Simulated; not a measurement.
## Molecular dynamics of Mg5Te2O12, charge -2

Input file:

```yaml
accuracy: low
crystal:
  lattice:
    - [4.294452, 2.479403, 3.441037]
    - [-4.294452, 2.479403, 3.441037]
    - [0.0, -4.958807, 3.441037]
  atoms:
    - { symbol: Mg, position: [0.2481224, 0.5534231, 0.0629583] }
    - { symbol: Mg, position: [0.5534231, 0.0629583, 0.2481224] }
    - { symbol: Mg, position: [0.9370417, 0.7518776, 0.4465769] }
    - { symbol: Mg, position: [0.7518776, 0.4465769, 0.9370417] }
    - { symbol: Mg, position: [0.0629583, 0.2481224, 0.5534231] }
    - { symbol: Te, position: [0.0, 0.0, 0.0] }
    - { symbol: Te, position: [0.5, 0.5, 0.5] }
    - { symbol: O, position: [0.4549554, 0.5901813, 0.8012016] }
    - { symbol: O, position: [0.8012016, 0.4549554, 0.5901813] }
    - { symbol: O, position: [0.5901813, 0.8012016, 0.4549554] }
    - { symbol: O, position: [0.5450446, 0.4098187, 0.1987984] }
    - { symbol: O, position: [0.1987984, 0.5450446, 0.4098187] }
    - { symbol: O, position: [0.4098187, 0.1987984, 0.5450446] }
    - { symbol: O, position: [0.9268166, 0.0699248, 0.300825] }
    - { symbol: O, position: [0.300825, 0.9268166, 0.0699248] }
    - { symbol: O, position: [0.9300752, 0.699175, 0.0731834] }
    - { symbol: O, position: [0.699175, 0.0731834, 0.9300752] }
    - { symbol: O, position: [0.0731834, 0.9300752, 0.699175] }
    - { symbol: O, position: [0.0699248, 0.300825, 0.9268166] }
total_charge: -2
basis:
  ecutwfc: 420.0
kpoints:
  mp_grid: { grid: [2, 2, 2] }
hamiltonian:
  xc: pbe
scf:
  occupations: { method: fermi_dirac, width: 0.05 }
  lower_state_search: "off"
md:
  timestep: 1
  n_steps: 60
  ensemble: nvt_langevin
  temperature: 900.0
  initial_velocities: maxwell_boltzmann
  seed: 171865
  friction: 0.01
```

Launched with:

```bash
$ dft run input.yaml --threads 1 --pin off --max-ram 3072MiB --backend cpu --events-out ev --progress --plain --runs-dir out
```

It starts from an unrelaxed structure (largest force component 1.80 eV/Å).

Output, in part (one step line in 2):

```
md step     0: t =     0.00 fs  T =   852.6 K  F+E_penalty+E_count = -30377.58278931 eV  E_kin = 2.094012 eV  (11 SCF iters)
md step     2: t =     2.00 fs  T =   881.4 K  F+E_penalty+E_count = -30377.62408704 eV  E_kin = 2.164562 eV  (8 SCF iters)
md step     4: t =     4.00 fs  T =   855.7 K  F+E_penalty+E_count = -30377.55990925 eV  E_kin = 2.101449 eV  (8 SCF iters)
md step     6: t =     6.00 fs  T =   860.5 K  F+E_penalty+E_count = -30377.40183034 eV  E_kin = 2.113289 eV  (6 SCF iters)
md step     8: t =     8.00 fs  T =   858.7 K  F+E_penalty+E_count = -30377.14243250 eV  E_kin = 2.108937 eV  (6 SCF iters)
md step    10: t =    10.00 fs  T =   733.0 K  F+E_penalty+E_count = -30376.85257696 eV  E_kin = 1.800263 eV  (8 SCF iters)
md step    12: t =    12.00 fs  T =   688.9 K  F+E_penalty+E_count = -30376.59912015 eV  E_kin = 1.691916 eV  (6 SCF iters)
md step    14: t =    14.00 fs  T =   606.2 K  F+E_penalty+E_count = -30376.42926526 eV  E_kin = 1.488793 eV  (6 SCF iters)
md step    16: t =    16.00 fs  T =   626.0 K  F+E_penalty+E_count = -30376.34763964 eV  E_kin = 1.537441 eV  (6 SCF iters)
md step    18: t =    18.00 fs  T =   628.2 K  F+E_penalty+E_count = -30376.35314025 eV  E_kin = 1.542744 eV  (6 SCF iters)
md step    20: t =    20.00 fs  T =   627.3 K  F+E_penalty+E_count = -30376.38803577 eV  E_kin = 1.540550 eV  (8 SCF iters)
md step    22: t =    22.00 fs  T =   660.1 K  F+E_penalty+E_count = -30376.45615574 eV  E_kin = 1.621075 eV  (6 SCF iters)
md step    24: t =    24.00 fs  T =   683.2 K  F+E_penalty+E_count = -30376.52890559 eV  E_kin = 1.677933 eV  (5 SCF iters)
md step    26: t =    26.00 fs  T =   736.2 K  F+E_penalty+E_count = -30376.56699737 eV  E_kin = 1.807955 eV  (6 SCF iters)
md step    28: t =    28.00 fs  T =   768.5 K  F+E_penalty+E_count = -30376.57804351 eV  E_kin = 1.887512 eV  (6 SCF iters)
md step    30: t =    30.00 fs  T =   695.0 K  F+E_penalty+E_count = -30376.58220594 eV  E_kin = 1.706904 eV  (8 SCF iters)
md step    32: t =    32.00 fs  T =   775.8 K  F+E_penalty+E_count = -30376.62838678 eV  E_kin = 1.905312 eV  (6 SCF iters)
md step    34: t =    34.00 fs  T =   749.2 K  F+E_penalty+E_count = -30376.72540266 eV  E_kin = 1.840016 eV  (6 SCF iters)
md step    36: t =    36.00 fs  T =   788.6 K  F+E_penalty+E_count = -30376.83324856 eV  E_kin = 1.936710 eV  (6 SCF iters)
md step    38: t =    38.00 fs  T =   834.4 K  F+E_penalty+E_count = -30376.92504908 eV  E_kin = 2.049284 eV  (6 SCF iters)
md step    40: t =    40.00 fs  T =   863.2 K  F+E_penalty+E_count = -30376.97614489 eV  E_kin = 2.120008 eV  (8 SCF iters)
md step    42: t =    42.00 fs  T =   960.1 K  F+E_penalty+E_count = -30376.96354475 eV  E_kin = 2.357943 eV  (6 SCF iters)
md step    44: t =    44.00 fs  T =   855.3 K  F+E_penalty+E_count = -30376.84751573 eV  E_kin = 2.100627 eV  (6 SCF iters)
md step    46: t =    46.00 fs  T =   713.4 K  F+E_penalty+E_count = -30376.67091602 eV  E_kin = 1.751955 eV  (6 SCF iters)
md step    48: t =    48.00 fs  T =   710.3 K  F+E_penalty+E_count = -30376.49635378 eV  E_kin = 1.744402 eV  (6 SCF iters)
md step    50: t =    50.00 fs  T =   624.7 K  F+E_penalty+E_count = -30376.37299221 eV  E_kin = 1.534158 eV  (8 SCF iters)
md step    52: t =    52.00 fs  T =   532.3 K  F+E_penalty+E_count = -30376.27632098 eV  E_kin = 1.307242 eV  (6 SCF iters)
md step    54: t =    54.00 fs  T =   535.6 K  F+E_penalty+E_count = -30376.22638484 eV  E_kin = 1.315446 eV  (6 SCF iters)
md step    56: t =    56.00 fs  T =   492.2 K  F+E_penalty+E_count = -30376.22595964 eV  E_kin = 1.208898 eV  (5 SCF iters)
md step    58: t =    58.00 fs  T =   501.2 K  F+E_penalty+E_count = -30376.24824085 eV  E_kin = 1.230979 eV  (6 SCF iters)
md step    60: t =    60.00 fs  T =   540.4 K  F+E_penalty+E_count = -30376.29218466 eV  E_kin = 1.327167 eV  (8 SCF iters)
```

All steps were run. The mean temperature of the second half is 22 % below the set value. A run of 0.06 ps of so small a system gives no equilibrium averages. Limits of this set-up: low accuracy level, charged cell in a uniform background, uncorrected.

Mean squared displacements from the first frame to the last, about the centre of mass: Mg 0.05 Å², Te 0.02 Å², O 0.06 Å².

Last frame:

```xyz
19
Lattice="4.2945 2.4794 3.4410 -4.2945 2.4794 3.4410 0.0000 -4.9588 3.4410" Properties=species:S:1:pos:R:3
Mg -1.332 1.891 3.065
Mg 1.988 0.473 2.981
Mg 0.879 1.882 7.204
Mg 1.406 -1.600 7.238
Mg -0.502 -2.025 3.087
Te 0.046 -0.037 0.080
Te -0.135 0.051 5.124
O -0.730 -1.414 6.141
O 1.415 0.306 6.261
O -0.943 1.397 6.225
O 0.537 1.524 3.919
O -1.490 -0.002 3.819
O 0.881 -1.067 4.048
O 3.969 0.774 4.507
O -2.564 2.338 4.605
O 1.032 3.781 5.747
O 2.584 -2.556 5.975
O -3.762 -1.049 5.787
O -0.818 -3.557 4.582
```

Time of the run: 7.8 min on 1 CPU thread of a shared host.
